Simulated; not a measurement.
# Cs2Be: one candidate structure, part 2 of 3

Where does Cs2Be go from the start given, fluorite type (Fm-3m, No. 225)?

DFT PBE, scalar-relativistic, plane waves, PAW.

## 4. Full relaxation

Contents of input.yaml:

```yaml
crystal:
  lattice:
    - [0.0, 4.4525576711, 4.4525576711]
    - [4.4525576711, 0.0, 4.4525576711]
    - [4.4525576711, 4.4525576711, 0.0]
  atoms:
    - { symbol: Cs, position: [0.25, 0.25, 0.25] }
    - { symbol: Cs, position: [0.75, 0.75, 0.75] }
    - { symbol: Be, position: [0.0, 0.0, 0.0] }
basis:
  ecutwfc: 420
kpoints:
  mp_grid: { grid: [10, 10, 10] }
hamiltonian:
  xc: pbe
scf:
  occupations: { method: gaussian, width: 0.1 }
output:
  forces: true
  stress: true
  eigenvalues: true
relax:
  adjacent_minimum: "off"
  f_tol: 0.01
  max_steps: 80
  cell: { stress_tol: 0.05 }
```

On the command line:

```
dft run input.yaml --threads 1 --pin off --max-ram 2560MiB --backend cpu --events-out ev --progress --plain --runs-dir out
```

The program printed:

```text
Warning: RAYON_NUM_THREADS=1 ignored (pool sized by the plan → 1); use --threads N
Engine: dft, x86_64-unknown-linux-gnu
Pseudopotentials: kind: paw
Pseudopotential: Cs, paw, valence charge 9, recommended cutoff 420 eV (normal), Cs.paw
Pseudopotential: Be, paw, valence charge 2, recommended cutoff 420 eV (normal), Be.paw
Functional definition: PBE
  parameter kappa = 0.804
  parameter beta = 0.06672455060314922
  exchange = pbe_x(kappa = kappa, mu = beta*pi^2/3)
  correlation = pbe_c(beta = beta)
Crystal: 3 atoms, lattice volume = 176.546 Å³
Basis set: ecut = 420 eV, 3479 PW (Γ), exchange–correlation on 90×90×90 points (8 copies of the dense FFT grid, shifted against one another)
Bands: 14, of which v1, the nominal top of the filled ones, is band 10 counted from 1 (9 counted from 0)
Symmetry: 48 space group operations
Space group: Fm-3m (ITA 225), of the structure as read, at distance tolerance 5.6e-5 Å
k-points: 47 of 1000
Non-local potential: Cs, projectors of the file, l = 0: 3, l = 1: 2, l = 2: 2, l = 3: 2
Non-local potential: Be, projectors of the file, l = 0: 2, l = 1: 2, l = 2: 1
PAW form: soft (Blöchl's): semilocal exchange-correlation on the pseudo side does not see the compensation charge
PAW one-centre angular grid: Cs, 194 points (default); XC on 64 Gauss nodes
PAW one-centre angular grid: Be, 110 points (default); XC on 64 Gauss nodes
Initial density: superposition of atomic densities (neutral atoms: chi_scale 0, normalization atom), corrected by the library's trained network
Initial wavefunctions: pseudopotential atomic-orbital guess
Functional: x = pbe(κ = 0.804, μ = 0.2195149727645171), c = pbe(β = 0.06672455060314922)
SCF iter   1: F=—  HF=-11431.834416 eV  |F-HF|=—  |Δ(HF+E_count)|=         —  Δρ=1.79e-3  dr2=2.81e-2  ethr=1.77e-3  ⟨swp⟩=6.1  Hψ=4066  notcnv=0
preconditioner: auto → Kerker (q_TF=auto, 1.898 Å⁻¹)  [metal: Δε(μ)=0.041 eV  Ē_g=9.114 eV  σ=0.100 eV  W_gap=0.23  n_scr=14 (ndim 8)  ℏωp=11.2 eV  f_vac=0.000  D(μ)=1.25/eV (n_scr^D=0)]
SCF iter   2: F=—  HF=-11431.834743 eV  |F-HF|=—  |Δ(HF+E_count)|=   3.27e-4  Δρ=1.20e-3  dr2=1.28e-2  ethr=1.40e-4  ⟨swp⟩=1.0  Hψ=1034  notcnv=0
SCF iter   3: F=—  HF=-11431.835281 eV  |F-HF|=—  |Δ(HF+E_count)|=   5.38e-4  Δρ=4.25e-4  dr2=1.36e-3  ethr=6.38e-5  ⟨swp⟩=2.0  Hψ=759  notcnv=0
SCF iter   4: F=—  HF=-11431.835484 eV  |F-HF|=—  |Δ(HF+E_count)|=   2.03e-4  Δρ=1.63e-4  dr2=1.63e-4  ethr=6.79e-6  ⟨swp⟩=2.0  Hψ=757  notcnv=0
SCF iter   5: F=—  HF=-11431.835563 eV  |F-HF|=—  |Δ(HF+E_count)|=   7.89e-5  Δρ=6.41e-5  dr2=2.15e-5  ethr=8.16e-7  ⟨swp⟩=2.3  Hψ=831  notcnv=0
SCF iter   6: F=—  HF=-11431.835586 eV  |F-HF|=—  |Δ(HF+E_count)|=   2.33e-5  Δρ=1.74e-5  dr2=1.15e-6  ethr=1.07e-7  ⟨swp⟩=2.4  Hψ=1063  notcnv=0
SCF iter   7: F=-11431.835587 eV  HF=-11431.835587 eV  |F-HF|=2.00e-8  |Δ(HF+E_count)|=   1.97e-7  Δρ=3.93e-6  dr2=3.79e-8  ethr=5.00e-10  ⟨swp⟩=4.0  Hψ=3635  notcnv=0
SCF 1 converged in 7 iterations: F = -11431.835587 eV  dr2 = 3.79e-8
relax step   1: F+E_penalty+E_count = -11431.83558671 eV  Δ(F+E_penalty+E_count) = +0.000e0 eV  max|allowed force component| = 5.782e-18 eV/Å  Δτ_max = 0.0000 Å  P = +0.306 GPa  Ω = 176.546 Å³  (7 SCF iters, dr2 threshold 1.00e-7 eV, accepted)
Crystal: 3 atoms, lattice volume = 179.243 Å³
Initial density: handed on by an earlier stage of this run
Initial wavefunctions: those handed on with the density
iter 1 solved again at ethr=1.15e-6 eV; its pass at ethr=3.10e-3 eV (dr2=2.31e-4 eV) is discarded
SCF iter   1: F=—  HF=-11431.840076 eV  |F-HF|=—  |Δ(HF+E_count)|=         —  Δρ=1.74e-4  dr2=2.26e-4  ethr=1.15e-6  ⟨swp⟩=3.0  Hψ=4945  notcnv=0
preconditioner: auto → Kerker (q_TF=auto, 1.893 Å⁻¹)  [metal: Δε(μ)=0.058 eV  Ē_g=9.084 eV  σ=0.100 eV  W_gap=0.32  n_scr=14 (ndim 8)  ℏωp=11.1 eV  f_vac=0.000  D(μ)=1.24/eV (n_scr^D=0)]
SCF iter   2: F=—  HF=-11431.840030 eV  |F-HF|=—  |Δ(HF+E_count)|=   4.54e-5  Δρ=1.00e-4  dr2=8.53e-5  ethr=1.13e-6  ⟨swp⟩=2.0  Hψ=736  notcnv=0
SCF iter   3: F=—  HF=-11431.840007 eV  |F-HF|=—  |Δ(HF+E_count)|=   2.36e-5  Δρ=2.26e-5  dr2=2.22e-6  ethr=4.27e-7  ⟨swp⟩=2.0  Hψ=761  notcnv=0
SCF iter   4: F=-11431.840007 eV  HF=-11431.840007 eV  |F-HF|=2.72e-8  |Δ(HF+E_count)|=   4.69e-7  Δρ=6.79e-6  dr2=1.57e-7  ethr=1.17e-9  ⟨swp⟩=7.3  Hψ=3632  notcnv=0
SCF 2 converged in 4 iterations: F = -11431.840007 eV  dr2 = 1.57e-7
relax step   2: F+E_penalty+E_count = -11431.84000737 eV  Δ(F+E_penalty+E_count) = -4.421e-3 eV  max|allowed force component| = 4.857e-17 eV/Å  Δτ_max = 0.0000 Å  P = +0.224 GPa  Ω = 179.243 Å³  energy of the carried Pulay correction = -3.007e-5 eV  (4 SCF iters, dr2 threshold 2.34e-7 eV, accepted)
Crystal: 3 atoms, lattice volume = 187.003 Å³
Basis set: ecut = 420 eV, 3695 PW (Γ), exchange–correlation on 90×90×90 points (8 copies of the dense FFT grid, shifted against one another)
iter 1 solved again at ethr=7.62e-6 eV; its pass at ethr=3.10e-3 eV (dr2=1.52e-3 eV) is discarded
SCF iter   1: F=—  HF=-11431.845901 eV  |F-HF|=—  |Δ(HF+E_count)|=         —  Δρ=4.40e-4  dr2=1.55e-3  ethr=7.62e-6  ⟨swp⟩=2.9  Hψ=5193  notcnv=0
preconditioner: auto → Kerker (q_TF=auto, 1.880 Å⁻¹)  [metal: Δε(μ)=0.082 eV  Ē_g=9.101 eV  σ=0.100 eV  W_gap=0.44  n_scr=14 (ndim 8)  ℏωp=10.9 eV  f_vac=0.000  D(μ)=1.10/eV (n_scr^D=0)]
SCF iter   2: F=—  HF=-11431.845645 eV  |F-HF|=—  |Δ(HF+E_count)|=   2.56e-4  Δρ=2.61e-4  dr2=6.14e-4  ethr=7.62e-6  ⟨swp⟩=1.9  Hψ=710  notcnv=0
SCF iter   3: F=—  HF=-11431.845487 eV  |F-HF|=—  |Δ(HF+E_count)|=   1.58e-4  Δρ=6.62e-5  dr2=1.52e-5  ethr=3.07e-6  ⟨swp⟩=2.0  Hψ=778  notcnv=0
SCF iter   4: F=—  HF=-11431.845520 eV  |F-HF|=—  |Δ(HF+E_count)|=   3.35e-5  Δρ=1.50e-5  dr2=1.18e-6  ethr=7.62e-8  ⟨swp⟩=2.5  Hψ=1092  notcnv=0
SCF iter   5: F=—  HF=-11431.845521 eV  |F-HF|=—  |Δ(HF+E_count)|=   2.42e-7  Δρ=5.98e-6  dr2=2.31e-7  ethr=6.25e-10  ⟨swp⟩=7.0  Hψ=3597  notcnv=0
SCF iter   6: F=-11431.845521 eV  HF=-11431.845521 eV  |F-HF|=5.71e-9  |Δ(HF+E_count)|=   3.71e-8  Δρ=2.47e-6  dr2=5.56e-8  ethr=6.25e-10  ⟨swp⟩=4.0  Hψ=2269  notcnv=0
SCF 3 converged in 6 iterations: F = -11431.845521 eV  dr2 = 5.56e-8
relax step   3: F+E_penalty+E_count = -11431.84552065 eV  Δ(F+E_penalty+E_count) = -5.513e-3 eV  max|allowed force component| = 1.658e-17 eV/Å  Δτ_max = 0.0000 Å  P = +0.014 GPa  Ω = 187.003 Å³  energy of the carried Pulay correction = -1.141e-4 eV  (6 SCF iters, dr2 threshold 1.25e-7 eV, accepted)
Initial wavefunctions: pseudopotential atomic-orbital guess (no wavefunctions were taken with the density)
iter 1 solved again at ethr=7.65e-7 eV; its pass at ethr=3.10e-3 eV (dr2=1.53e-4 eV) is discarded
SCF iter   1: F=—  HF=-11431.845627 eV  |F-HF|=—  |Δ(HF+E_count)|=         —  Δρ=7.19e-6  dr2=5.38e-8  ethr=7.65e-7  ⟨swp⟩=3.9  Hψ=6153  notcnv=0
eigensolver tolerance schedule: the retry pair's looser diagonalisation over-reported the residual by 2844.98 of it (diagonalisation noise at 2.36 of the residual, at the tolerance the schedule requests for it); recorded, not acted on — ethr = c·dr2/N_el stays at c = 1.0e-1
preconditioner: auto → Kerker (q_TF=auto, 1.880 Å⁻¹)  [metal: Δε(μ)=0.081 eV  Ē_g=9.084 eV  σ=0.100 eV  W_gap=0.43  n_scr=14 (ndim 8)  ℏωp=10.9 eV  f_vac=0.000  D(μ)=1.12/eV (n_scr^D=0)]
SCF iter   2: F=—  HF=-11431.845654 eV  |F-HF|=—  |Δ(HF+E_count)|=   2.68e-5  Δρ=4.06e-6  dr2=3.71e-8  ethr=2.69e-10  ⟨swp⟩=2.3  Hψ=1186  notcnv=0
SCF iter   3: F=—  HF=-11431.845654 eV  |F-HF|=—  |Δ(HF+E_count)|=   2.15e-7  Δρ=1.48e-6  dr2=7.00e-9  ethr=1.86e-10  ⟨swp⟩=3.0  Hψ=1062  notcnv=0
SCF iter   4: F=—  HF=-11431.845654 eV  |F-HF|=—  |Δ(HF+E_count)|=   2.72e-8  Δρ=3.71e-7  dr2=5.84e-10  ethr=3.50e-11  ⟨swp⟩=2.1  Hψ=812  notcnv=0
SCF iter   5: F=—  HF=-11431.845654 eV  |F-HF|=—  |Δ(HF+E_count)|=  5.73e-10  Δρ=1.52e-7  dr2=6.01e-11  ethr=2.92e-12  ⟨swp⟩=2.2  Hψ=1118  notcnv=0
SCF iter   6: F=-11431.845654 eV  HF=-11431.845654 eV  |F-HF|=7.28e-12  |Δ(HF+E_count)|=  5.28e-11  Δρ=2.71e-8  dr2=2.53e-12  ethr=1.00e-12  ⟨swp⟩=6.7  Hψ=3336  notcnv=0
SCF 4 converged in 6 iterations: F = -11431.845654 eV  dr2 = 2.53e-12
relax step   4: F+E_penalty+E_count = -11431.84565434 eV  Δ(F+E_penalty+E_count) = -1.337e-4 eV  max|allowed force component| = 2.274e-17 eV/Å  Δτ_max = 0.0000 Å  P = +0.014 GPa  Ω = 187.003 Å³  stress off target by 1.45e-2 GPa  SCF on the basis re-selected at this cell (its energy is not comparable with the rows above)  (6 SCF iters)
basis re-selected at this cell: Δ(F+E_penalty+E_count) = -1.337e-4 eV, ΔP = +0.001 GPa vs the last step (what re-selecting the basis moved, of the pressure what is left beyond the Pulay correction that the steps carried, after the strain that the cell walked since its last selection, with what the two solves' SCF thresholds leave and, on support functions, any second-order correction that the steps lacked; it is no measure of the basis error at this ecutwfc). This SCF's stress stands 1.45e-2 GPa from its target on what of the cell is left free (relax.cell.stress_tol is 5.00e-2 GPa) and its largest allowed force component is 2.27e-17 eV/Å (relax.f_tol is 1.00e-2 eV/Å): within both
SCF converged after 6 iterations
Free energy (F): -11431.845654 eV
Harris-Foulkes:  -11431.845654 eV  (|F-HF|=7.28e-12)
Internal energy: -11431.840053 eV  (E = F + TS)
E sigma→0 (E₀):  -11431.842854 eV
Entropy (-TS):   -0.005601 eV (-1.867 meV/atom)
Fermi energy:    3.184591 eV
--- Per-component energies (eV) ---
  E_band       = -156.074982
  E_kinetic    = 295.634709
  E_local      = -688.587297  (includes V_loc(G=0)·N_el)
  E_nonlocal   = 66.704267
  E_hartree    = 239.948833
  E_xc         = -362.946685
  E_vxc        = -266.597236  (∫ρ·V_xc dr)
  E_paw        = -10193.127410  (= ΣΔE_a)
  E_vpaw       = -43.127064  (= ΣTr[D̂ρ^β])
  E_aug_tail   = -0.000003  (compensation charges beyond the density's cutoff)
  E_ewald      = -789.466466
  E_smearing   = -0.005601  (= −TS)
  E_closure    = 0.000000  (closes the sum)
  Σ components = -11431.845654   (vs F -11431.845654, Δ=0.00e0)
--- Forces (eV/Å), atoms counted from 1 ---
  atom   1  Cs    -0.00000000    -0.00000000     0.00000000
  atom   2  Cs     0.00000000     0.00000000    -0.00000000
  atom   3  Be    -0.00000000    -0.00000000     0.00000000
  max |Σ_I F_I| component: 8.10e-18 eV/Å
--- Stress (GPa, compression-positive) ---
        0.014488       0.000000       0.000000
        0.000000       0.014488       0.000000
        0.000000       0.000000       0.014488
  P = ⅓ Tr σ = 0.0145 GPa (0.145 kbar)
--- Band table (eV; the first three rows and the last of 47) ---
  k-point 0: bands = ["-20.0664", "-19.9972", "-7.0085", "-7.0085", "-7.0085", "-6.7226", "-6.7226", "-6.7226", "-0.0620", "3.2499", "3.2499", "3.2499", "4.3852", "4.9448"]
  k-point 1: bands = ["-20.0647", "-19.9988", "-7.0047", "-7.0025", "-7.0025", "-6.7340", "-6.7306", "-6.7306", "-0.0131", "3.1323", "3.2849", "3.2849", "4.6208", "4.9847"]
  k-point 2: bands = ["-20.0597", "-20.0037", "-6.9930", "-6.9848", "-6.9848", "-6.7655", "-6.7536", "-6.7536", "0.1179", "2.9523", "3.3816", "3.3816", "5.1014", "5.1014"]
  k-point 46: bands = ["-20.0347", "-20.0276", "-7.1206", "-7.0948", "-6.9424", "-6.8224", "-6.6690", "-6.6574", "0.6012", "2.9873", "3.3853", "3.9558", "4.1122", "5.5734"]
--- Relaxed structure (3 steps of the walk, 3 accepted, 1 SCFs on fresh bases) ---
  F+E_penalty+E_count = -11431.84565434 eV   max|allowed force component| = 2.274e-17 eV/Å   (the final SCF, on the basis selected at the relaxed cell)
  cell:  # Å, volume = 187.0032 Å³
    - [-7.356443372493007e-34, 4.538786043599122, 4.538786043599122]
    - [4.538786043599122, 7.037982620437033e-34, 4.538786043599122]
    - [4.538786043599122, 4.538786043599122, -1.36301201879957e-33]
  atoms:
    - { symbol: Cs, position: [0.25, 0.25, 0.25] }
    - { symbol: Cs, position: [0.75, 0.75, 0.75] }
    - { symbol: Be, position: [-5.196543216010947e-34, 8.11021195562402e-35, 1.652080213182668e-35] }
```

It took 15 s on 1 thread of Intel Xeon 6975P-C (Granite Rapids), shared host; peak memory 0.51 GiB.

Relaxation path:

| step | E - E(step 1) (eV/cell) | largest force component (eV/Å) | pressure (GPa) | volume (Å³) |
| --- | --- | --- | --- | --- |
| 1 | 0.0000 | 0.0000 | 0.31 | 176.55 |
| 2 | -0.0044 | 0.0000 | 0.22 | 179.24 |
| 3 | -0.0099 | 0.0000 | 0.01 | 187.00 |
| 4 | -0.0101 | 0.0000 | 0.01 | 187.00 |

Step 1 is the start. Step 4 repeats the geometry before it on a plane-wave basis chosen anew for that cell, so its energy need not be comparable with the rows above.

Lengths and angles in the start's conventional setting:

|  | before | after | change |
| --- | --- | --- | --- |
| a (Å) | 8.905 | 9.078 | +1.9 % |
| b (Å) | 8.905 | 9.078 | +1.9 % |
| c (Å) | 8.905 | 9.078 | +1.9 % |
| volume (Å³/atom) | 58.85 | 62.33 | +5.9 % |
| shortest distance (Å) | 3.856 | 3.931 | +1.9 % |
| space group (0.01 Å) | Fm-3m | Fm-3m | same |

The run keeps the 48 symmetry operations of the start, so it could not have lowered the symmetry.

## 5. Reference for the rattle test

Contents of input.yaml:

```yaml
crystal:
  lattice:
    - [0.0, -4.5387860436, -4.5387860436]
    - [-4.5387860436, 0.0, -4.5387860436]
    - [4.5387860436, 4.5387860436, -9.0775720872]
  atoms:
    - { symbol: Cs, position: [0.625, 0.625, 0.125] }
    - { symbol: Cs, position: [0.125, 0.125, 0.625] }
    - { symbol: Cs, position: [0.875, 0.875, 0.375] }
    - { symbol: Cs, position: [0.375, 0.375, 0.875] }
    - { symbol: Be, position: [1.0, 1.0, 0.0] }
    - { symbol: Be, position: [0.5, 0.5, 0.5] }
basis:
  ecutwfc: 420
kpoints:
  mp_grid: { grid: [6, 6, 6] }
hamiltonian:
  xc: pbe
scf:
  occupations: { method: gaussian, width: 0.1 }
output:
  forces: true
  stress: true
  eigenvalues: true
```

On the command line:

```
dft run input.yaml --threads 1 --pin off --max-ram 2560MiB --backend cpu --events-out ev --progress --plain --runs-dir out
```

The program printed, shortened:

```text
Warning: RAYON_NUM_THREADS=1 ignored (pool sized by the plan → 1); use --threads N
[...]
[... 4 set-up lines as earlier in the session ...]
[...]
Crystal: 6 atoms, lattice volume = 374.006 Å³
[...]
  atom   3  Cs    -0.00013399    -0.00013399     0.00013399
  atom   4  Cs    -0.00013399    -0.00013399     0.00013399
  atom   5  Be    -0.00000000    -0.00000000    -0.00000000
  atom   6  Be    -0.00000000     0.00000000    -0.00000000
[...]
--- Stress (GPa, compression-positive) ---
        0.019681      -0.003467       0.003467
       -0.003467       0.019681       0.003467
        0.003467       0.003467       0.019681
  P = ⅓ Tr σ = 0.0197 GPa (0.197 kbar)
--- Band table (eV; the first three rows and the last of 32) ---
[... band rows left out ...]
[...]
```

Wall time 11 s (1 thread of Intel Xeon 6975P-C (Granite Rapids), shared host); peak memory 0.65 GiB.

The cell is 2 times the relaxed one, so that distortions of longer period can show.

(Continued in part 3 of 3.)
